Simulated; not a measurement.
**CH₅BBrFSi: two torsions**

Aim: map the energy of CH5BBrFSi, SMILES B[Si](C)(F)Br over two coordinates, and find its wells, ridges and stiffness.

Method: RKS PBE0-D4/def2-SVP; program: unnamed code.

## Step 1: The system as given

SMILES `B[Si](C)(F)Br`, 10 atoms, charge 0, spin multiplicity 1.

Atoms are counted from 1 here; the program's logs count them from 0.

Bond lengths: B1–Si2 1.952 Å, B1–H6 1.214 Å, B1–H7 1.212 Å, Si2–C3 1.868 Å, Si2–F4 1.640 Å, Si2–Br5 2.367 Å, C3–H8 1.111 Å, C3–H9 1.109 Å, C3–H10 1.107 Å. Angles: Si2–B1–H6 118.5°, Si2–B1–H7 119.3°, H6–B1–H7 121.9°, B1–Si2–C3 130.5°, B1–Si2–F4 121.1°, B1–Si2–Br5 66.2°, C3–Si2–F4 107.3°, C3–Si2–Br5 108.9°, F4–Si2–Br5 108.5°, Si2–C3–H8 109.5°, Si2–C3–H9 110.9°, Si2–C3–H10 110.2°, H8–C3–H9 108.2°, H8–C3–H10 108.6°, H9–C3–H10 109.4°.

As a file:

```xyz
10

B    -1.1961    1.4107   -0.2461
Si   -0.2437   -0.2860   -0.4007
C     0.8997   -1.1501    0.7975
F    -0.6106   -1.3581   -1.5859
Br    0.9029    1.5439   -1.3704
H    -1.0325    2.0772    0.7558
H    -2.0166    1.7086   -1.0873
H     0.3349   -1.9272    1.3546
H     1.7329   -1.6467    0.2608
H     1.3123   -0.4235    1.5244
```

This geometry comes from a loose relaxation at PBE in a small basis, which is not shown.

## Step 2: Relaxing the molecule

Input file input.yaml:

```yaml
crystal:
  periodic: [false, false, false]
  atoms:
    - { symbol: B, position_ang: [-1.196128, 1.41066, -0.246064] }
    - { symbol: Si, position_ang: [-0.243705, -0.286045, -0.4007] }
    - { symbol: C, position_ang: [0.899744, -1.150069, 0.797453] }
    - { symbol: F, position_ang: [-0.61057, -1.358053, -1.585928] }
    - { symbol: Br, position_ang: [0.902948, 1.543866, -1.370356] }
    - { symbol: H, position_ang: [-1.032498, 2.077231, 0.755821] }
    - { symbol: H, position_ang: [-2.016625, 1.708642, -1.087268] }
    - { symbol: H, position_ang: [0.33493, -1.927181, 1.354563] }
    - { symbol: H, position_ang: [1.732939, -1.646712, 0.260837] }
    - { symbol: H, position_ang: [1.312265, -0.42354, 1.524442] }
basis:
  gaussian: { orbitals: def2-SVP }
hamiltonian:
  xc: pbe0
  dispersion: d4
output:
  forces: true
relax:
  f_tol: 0.003
  max_steps: 120
```

The run is started by

```console
> dft run input.yaml --threads 1 --pin off --max-ram 2560MiB --backend cpu --events-out ev --progress --plain --runs-dir out
```

Log, shortened:

```text
Warning: RAYON_NUM_THREADS=1 ignored (pool sized by the plan → 1); use --threads N
[...]
Functional definition: PBE0
[...]
1233 factors; integrals over basis functions are off by at most 3.4e-4 eV
[...]
mean field -82407.15660404 eV, -3028.4071476215 hartree, gradient 2.6e-5 eV, S^2 0.000000; 0 other end points of the search recorded, 0 dependent functions left out
[...]
reference -82407.15663167 eV, -3028.4071486370 hartree; 37, 37 occupied and 80, 80 virtual orbitals, 1233 factors
relax step   1: F+E_penalty+E_count = -82407.36701191 eV  Δ(F+E_penalty+E_count) = +0.000e0 eV  max|allowed force component| = 4.069e-1 eV/Å  Δτ_max = 0.0000 Å  (26 SCF iters, accepted)
[...]
relax step   3: F+E_penalty+E_count = -82407.38634622 eV  Δ(F+E_penalty+E_count) = -3.799e-3 eV  max|allowed force component| = 6.011e-2 eV/Å  Δτ_max = 0.0198 Å  (29 SCF iters, accepted)
[...]
relax step   5: F+E_penalty+E_count = -82407.38914410 eV  Δ(F+E_penalty+E_count) = -1.034e-3 eV  max|allowed force component| = 5.416e-2 eV/Å  Δτ_max = 0.0159 Å  (31 SCF iters, accepted)
[...]
relax step   7: F+E_penalty+E_count = -82407.39007140 eV  Δ(F+E_penalty+E_count) = -7.608e-5 eV  max|allowed force component| = 6.492e-3 eV/Å  Δτ_max = 0.0103 Å  (24 SCF iters, accepted)
[...]
relax step   9: F+E_penalty+E_count = -82407.39007331 eV  Δ(F+E_penalty+E_count) = -1.490e-8 eV  max|allowed force component| = 7.063e-3 eV/Å  Δτ_max = 0.0002 Å  (18 SCF iters, accepted)
[...]
relax step  11: F+E_penalty+E_count = -82407.39008245 eV  Δ(F+E_penalty+E_count) = -7.995e-6 eV  max|allowed force component| = 1.553e-3 eV/Å  Δτ_max = 0.0012 Å  (21 SCF iters, accepted)
1233 factors; integrals over basis functions are off by at most 3.3e-4 eV
mean field -82407.17918359 eV, -3028.4079774048 hartree, gradient 4.4e-5 eV, S^2 0.000000; 1 other end points of the search recorded, 0 dependent functions left out
[...]
reference -82407.17921133 eV, -3028.4079784241 hartree; 37, 37 occupied and 80, 80 virtual orbitals, 1233 factors
Total energy: -82407.39011019 eV, -3028.4157288143 hartree
Atom 0 at    -1.235400     1.375856    -0.205930 Å, force     0.001085     0.000584    -0.000148 eV/Å
Atom 1 at    -0.198503    -0.257098    -0.425495 Å, force     0.000204    -0.000198    -0.000526 eV/Å
Atom 2 at     0.891148    -1.133042     0.790433 Å, force    -0.001553     0.000339    -0.000447 eV/Å
Atom 3 at    -0.601035    -1.322517    -1.582407 Å, force    -0.000029     0.000525     0.000194 eV/Å
Atom 4 at     0.964580     1.476534    -1.412004 Å, force    -0.000338    -0.000550     0.000202 eV/Å
Atom 5 at    -1.038055     2.064473     0.764472 Å, force    -0.000332    -0.000146    -0.000070 eV/Å
Atom 6 at    -2.032218     1.693491    -1.051871 Å, force    -0.000533    -0.000262     0.000160 eV/Å
Atom 7 at     0.311922    -1.898186     1.331290 Å, force    -0.000663    -0.000777     0.000431 eV/Å
Atom 8 at     1.724029    -1.633045     0.274052 Å, force     0.001528    -0.000462    -0.000758 eV/Å
Atom 9 at     1.296831    -0.417667     1.520260 Å, force     0.000631     0.000948     0.000963 eV/Å
Dipole moment:     0.148037    -0.248690     0.415783 e Å
```

It took 79 s on 1 thread of Arm Neoverse V2, shared host; peak memory 0.29 GiB.

Step by step:

```
step  energy from step 1 (eV)  largest force component (eV/Å)
   1                   0.0000                          0.4069
   2                  -0.0155                          0.2314
   3                  -0.0193                          0.0601
   4                  -0.0211                          0.0551
   5                  -0.0221                          0.0542
   6                  -0.0230                          0.0207
   7                  -0.0231                          0.0065
   8                  -0.0231                          0.0063
   9                  -0.0231                          0.0071
  10                  -0.0231                          0.0098
  11                  -0.0231                          0.0016
```

Distances of close pairs at the start and the end, largest changes first:

```
   bond  before (Å)  after (Å)  change (Å)
Si2–Br5       2.367      2.309      -0.058
 Si2–F4       1.640      1.623      -0.016
 Si2–C3       1.868      1.853      -0.015
  C3–H8       1.111      1.102      -0.009
  C3–H9       1.109      1.100      -0.008
  B1–H6       1.214      1.206      -0.008
 C3–H10       1.107      1.100      -0.008
  B1–H7       1.212      1.205      -0.008
```

## Step 3: Plan of the scan

- dihedral H6–B1–Si2–C3: 8 values from −180 to 135 °, periodic
- dihedral B1–Si2–C3–H8: 7 values from 2 to 182 °

Nothing else is relaxed (all other coordinates rigid). Energies count from the relaxed molecule at the same level. Points are written as (first, second).

Of the runs on the grid, 3 are shown in the steps below; the others differ only in the two coordinates.

## Step 4: The run at (90°, 32°)

Input file input.yaml:

```yaml
crystal:
  periodic: [false, false, false]
  atoms:
    - { symbol: B, position_ang: [-1.2354, 1.375856, -0.20593] }
    - { symbol: Si, position_ang: [-0.198503, -0.257098, -0.425495] }
    - { symbol: C, position_ang: [-0.567847, -1.975015, 0.16225] }
    - { symbol: F, position_ang: [0.889084, -0.37053, -1.625446] }
    - { symbol: Br, position_ang: [0.741423, 0.971719, 1.288562] }
    - { symbol: H, position_ang: [-1.038055, 2.064473, 0.764472] }
    - { symbol: H, position_ang: [-2.032218, 1.693491, -1.051871] }
    - { symbol: H, position_ang: [-1.656345, -2.144119, 0.169351] }
    - { symbol: H, position_ang: [-0.108193, -2.719685, -0.50448] }
    - { symbol: H, position_ang: [-0.182888, -2.11794, 1.182234] }
basis:
  gaussian: { orbitals: def2-SVP }
hamiltonian:
  xc: pbe0
  dispersion: d4
output:
  forces: true
```

The run is started by

```console
> dft run input.yaml --threads 1 --pin off --max-ram 2560MiB --backend cpu --events-out ev --progress --plain --runs-dir out
```

Log, shortened:

```text
Warning: RAYON_NUM_THREADS=1 ignored (pool sized by the plan → 1); use --threads N
[...]
[... 1 set-up line as earlier in the session ...]
[...]
1147 factors; integrals over basis functions are off by at most 1.2e-3 eV
[...]
mean field -82405.10744871 eV, -3028.3318425520 hartree, gradient 2.7e-5 eV, S^2 0.000000; 0 other end points of the search recorded, 0 dependent functions left out
[...]
reference -82405.10747677 eV, -3028.3318435833 hartree; 37, 37 occupied and 80, 80 virtual orbitals, 1147 factors
Total energy: -82405.31692505 eV, -3028.3395406657 hartree
Atom 0 at    -1.235400     1.375856    -0.205930 Å, force    -2.604595     1.059739    -1.376141 eV/Å
Atom 1 at    -0.198503    -0.257098    -0.425495 Å, force     0.957058    -0.124812     1.469650 eV/Å
Atom 2 at    -0.567847    -1.975015     0.162250 Å, force    -0.237496    -0.163091    -0.094188 eV/Å
Atom 3 at     0.889084    -0.370530    -1.625446 Å, force    -0.178411     0.154685    -0.180569 eV/Å
Atom 4 at     0.741423     0.971719     1.288562 Å, force     3.530636    -1.410442     1.185830 eV/Å
Atom 5 at    -1.038055     2.064473     0.764472 Å, force    -1.586338    -0.082453    -0.595888 eV/Å
Atom 6 at    -2.032218     1.693491    -1.051871 Å, force     0.073872     0.590233    -0.450999 eV/Å
Atom 7 at    -1.656345    -2.144119     0.169351 Å, force     0.021748    -0.053958     0.060326 eV/Å
Atom 8 at    -0.108193    -2.719685    -0.504480 Å, force     0.030872     0.020145     0.001229 eV/Å
Atom 9 at    -0.182888    -2.117940     1.182234 Å, force    -0.007346     0.009955    -0.019250 eV/Å
Dipole moment:    -0.392526    -0.428062    -0.055559 e Å
```

It took 6.4 s on 1 thread of Arm Neoverse V2, shared host; peak memory 0.26 GiB.

On the map this point reads 47.8 kcal/mol.

## Step 5: The run at (0°, 92°)

Input file input.yaml:

```yaml
crystal:
  periodic: [false, false, false]
  atoms:
    - { symbol: B, position_ang: [-1.2354, 1.375856, -0.20593] }
    - { symbol: Si, position_ang: [-0.198503, -0.257098, -0.425495] }
    - { symbol: C, position_ang: [1.115677, -0.973802, 0.666461] }
    - { symbol: F, position_ang: [-0.760933, -1.452787, -1.368677] }
    - { symbol: Br, position_ang: [0.715347, 1.368672, -1.786816] }
    - { symbol: H, position_ang: [-1.038055, 2.064473, 0.764472] }
    - { symbol: H, position_ang: [-2.032218, 1.693491, -1.051871] }
    - { symbol: H, position_ang: [0.665012, -1.67505, 1.386617] }
    - { symbol: H, position_ang: [1.85815, -1.523665, 0.069194] }
    - { symbol: H, position_ang: [1.622957, -0.17378, 1.224691] }
basis:
  gaussian: { orbitals: def2-SVP }
hamiltonian:
  xc: pbe0
  dispersion: d4
output:
  forces: true
```

The run is started by

```console
> dft run input.yaml --threads 1 --pin off --max-ram 2560MiB --backend cpu --events-out ev --progress --plain --runs-dir out
```

Log, shortened:

```text
Warning: RAYON_NUM_THREADS=1 ignored (pool sized by the plan → 1); use --threads N
[...]
[... 1 set-up line as earlier in the session ...]
[...]
1146 factors; integrals over basis functions are off by at most 1.0e-3 eV
[...]
mean field -82407.11961877 eV, -3028.4057884378 hartree, gradient 4.2e-5 eV, S^2 0.000000; 0 other end points of the search recorded, 0 dependent functions left out
[...]
reference -82407.11964631 eV, -3028.4057894499 hartree; 37, 37 occupied and 80, 80 virtual orbitals, 1146 factors
Total energy: -82407.33048101 eV, -3028.4135374824 hartree
Atom 0 at    -1.235400     1.375856    -0.205930 Å, force    -0.102872    -0.014174     0.004517 eV/Å
Atom 1 at    -0.198503    -0.257098    -0.425495 Å, force    -0.109745    -0.043354    -0.199572 eV/Å
Atom 2 at     1.115677    -0.973802     0.666461 Å, force    -0.019827     0.020119     0.024497 eV/Å
Atom 3 at    -0.760933    -1.452787    -1.368677 Å, force     0.020479    -0.036355    -0.013702 eV/Å
Atom 4 at     0.715347     1.368672    -1.786816 Å, force     0.216673     0.043391     0.137140 eV/Å
Atom 5 at    -1.038055     2.064473     0.764472 Å, force     0.167435     0.173909    -0.109751 eV/Å
Atom 6 at    -2.032218     1.693491    -1.051871 Å, force    -0.173457    -0.146419     0.158035 eV/Å
Atom 7 at     0.665012    -1.675050     1.386617 Å, force     0.000578    -0.000444     0.001300 eV/Å
Atom 8 at     1.858150    -1.523665     0.069194 Å, force    -0.005362     0.006154    -0.007211 eV/Å
Atom 9 at     1.622957    -0.173780     1.224691 Å, force     0.006098    -0.002827     0.004747 eV/Å
Dipole moment:     0.227777    -0.199939     0.410676 e Å
```

Wall time 5.7 s (1 thread of Arm Neoverse V2, shared host); peak memory 0.26 GiB.

On the map this point reads 1.4 kcal/mol.

## Step 6: Grid point (−180°, 32°)

Input file input.yaml:

```yaml
crystal:
  periodic: [false, false, false]
  atoms:
    - { symbol: B, position_ang: [-1.2354, 1.375856, -0.20593] }
    - { symbol: Si, position_ang: [-0.198503, -0.257098, -0.425495] }
    - { symbol: C, position_ang: [-0.257835, -1.516585, -1.783166] }
    - { symbol: F, position_ang: [1.226524, -0.419864, 0.335032] }
    - { symbol: Br, position_ang: [-1.882982, -0.669246, 1.099007] }
    - { symbol: H, position_ang: [-1.038055, 2.064473, 0.764472] }
    - { symbol: H, position_ang: [-2.032218, 1.693491, -1.051871] }
    - { symbol: H, position_ang: [-0.516536, -1.029605, -2.73679] }
    - { symbol: H, position_ang: [0.720578, -2.005685, -1.900778] }
    - { symbol: H, position_ang: [-1.017729, -2.279326, -1.560059] }
basis:
  gaussian: { orbitals: def2-SVP }
hamiltonian:
  xc: pbe0
  dispersion: d4
output:
  forces: true
```

The run is started by

```console
> dft run input.yaml --threads 1 --pin off --max-ram 2560MiB --backend cpu --events-out ev --progress --plain --runs-dir out
```

Log, shortened:

```text
Warning: RAYON_NUM_THREADS=1 ignored (pool sized by the plan → 1); use --threads N
[...]
[... 1 set-up line as earlier in the session ...]
[...]
1147 factors; integrals over basis functions are off by at most 1.1e-3 eV
[...]
mean field -82407.06571274 eV, -3028.4038074280 hartree, gradient 4.2e-5 eV, S^2 0.000000; 0 other end points of the search recorded, 0 dependent functions left out
[...]
reference -82407.06574018 eV, -3028.4038084361 hartree; 37, 37 occupied and 80, 80 virtual orbitals, 1147 factors
Total energy: -82407.27633505 eV, -3028.4115476551 hartree
Atom 0 at    -1.235400     1.375856    -0.205930 Å, force     0.234974     0.160735     0.021137 eV/Å
Atom 1 at    -0.198503    -0.257098    -0.425495 Å, force     0.129423     0.097526     0.231149 eV/Å
Atom 2 at    -0.257835    -1.516585    -1.783166 Å, force    -0.002491    -0.012534    -0.191804 eV/Å
Atom 3 at     1.226524    -0.419864     0.335032 Å, force     0.030965    -0.012693     0.041423 eV/Å
Atom 4 at    -1.882982    -0.669246     1.099007 Å, force    -0.186822    -0.099444    -0.095713 eV/Å
Atom 5 at    -1.038055     2.064473     0.764472 Å, force     0.115359     0.071336    -0.148727 eV/Å
Atom 6 at    -2.032218     1.693491    -1.051871 Å, force    -0.282315    -0.137732     0.119303 eV/Å
Atom 7 at    -0.516536    -1.029605    -2.736790 Å, force    -0.044200    -0.042135     0.020415 eV/Å
Atom 8 at     0.720578    -2.005685    -1.900778 Å, force    -0.012742    -0.007960     0.058397 eV/Å
Atom 9 at    -1.017729    -2.279326    -1.560059 Å, force     0.017849    -0.017099    -0.055581 eV/Å
Dipole moment:     0.025679    -0.211867    -0.465287 e Å
```

Run time: 6 s. Hardware: 1 thread of Arm Neoverse V2, shared host; peak memory 0.26 GiB.

Energy on the map's scale: 2.6 kcal/mol.

## Step 7: Energy over the grid

56 points were computed. Energies in kcal/mol, from the relaxed molecule at the same level:

```tsv
dihedral B1–Si2–C3–H8 (°) ↓, dihedral H6–B1–Si2–C3 (°) →	−180	−135	−90	−45	0	45	90	135
182	2.0	10.7	46.7	29.4	2.0	10.9	47.2	29.4
152	2.6	11.4	47.3	29.9	2.6	11.5	47.8	29.9
122	2.0	10.7	46.6	29.4	1.9	10.8	47.1	29.3
92	1.4	10.0	46.0	28.9	1.4	10.2	46.6	28.8
62	2.0	10.7	46.7	29.4	2.0	10.8	47.2	29.4
32	2.6	11.4	47.3	29.9	2.6	11.5	47.8	29.9
2	2.0	10.7	46.5	29.4	2.0	10.8	47.1	29.3
```

The largest force on an atom (eV/Å) at each point:

```
dihedral B1–Si2–C3–H8 (°) ↓, dihedral H6–B1–Si2–C3 (°) →  −180  −135   −90   −45     0    45    90   135
                                                     182  0.34  0.99  3.91  2.39  0.27  1.03  4.00  2.38
                                                     152  0.34  0.98  3.89  2.38  0.31  1.02  3.98  2.37
                                                     122  0.34  0.94  3.87  2.39  0.27  0.99  3.97  2.38
                                                      92  0.34  0.95  3.89  2.40  0.28  1.00  3.98  2.39
                                                      62  0.34  0.99  3.91  2.39  0.28  1.03  4.00  2.39
                                                      32  0.34  0.98  3.89  2.38  0.32  1.02  3.98  2.37
                                                       2  0.34  0.94  3.88  2.40  0.28  0.99  3.97  2.39
```

## Step 8: Results

| quantity | value |
| --- | --- |
| lowest point | (0°, 92°), 1.4 kcal/mol |
| highest computed point | (90°, 152°), 46.4 kcal/mol above the lowest |
| largest force on an atom (eV/Å) | 0.27 at (0°, 122°) to 4.00 at (90°, 182°); 0.28 at the lowest point |
| time for the whole task | 8 min on 1 thread, shared host |

The lowest computed point is at (0°, 92°), 1.4 kcal/mol from the relaxed molecule at the same level. The highest computed point, (90°, 152°), lies 46.4 kcal/mol above the lowest. Between some neighbouring points the energy changes steeply, from close contacts of the rigid frames or a change of state; the map doesn't tell which.
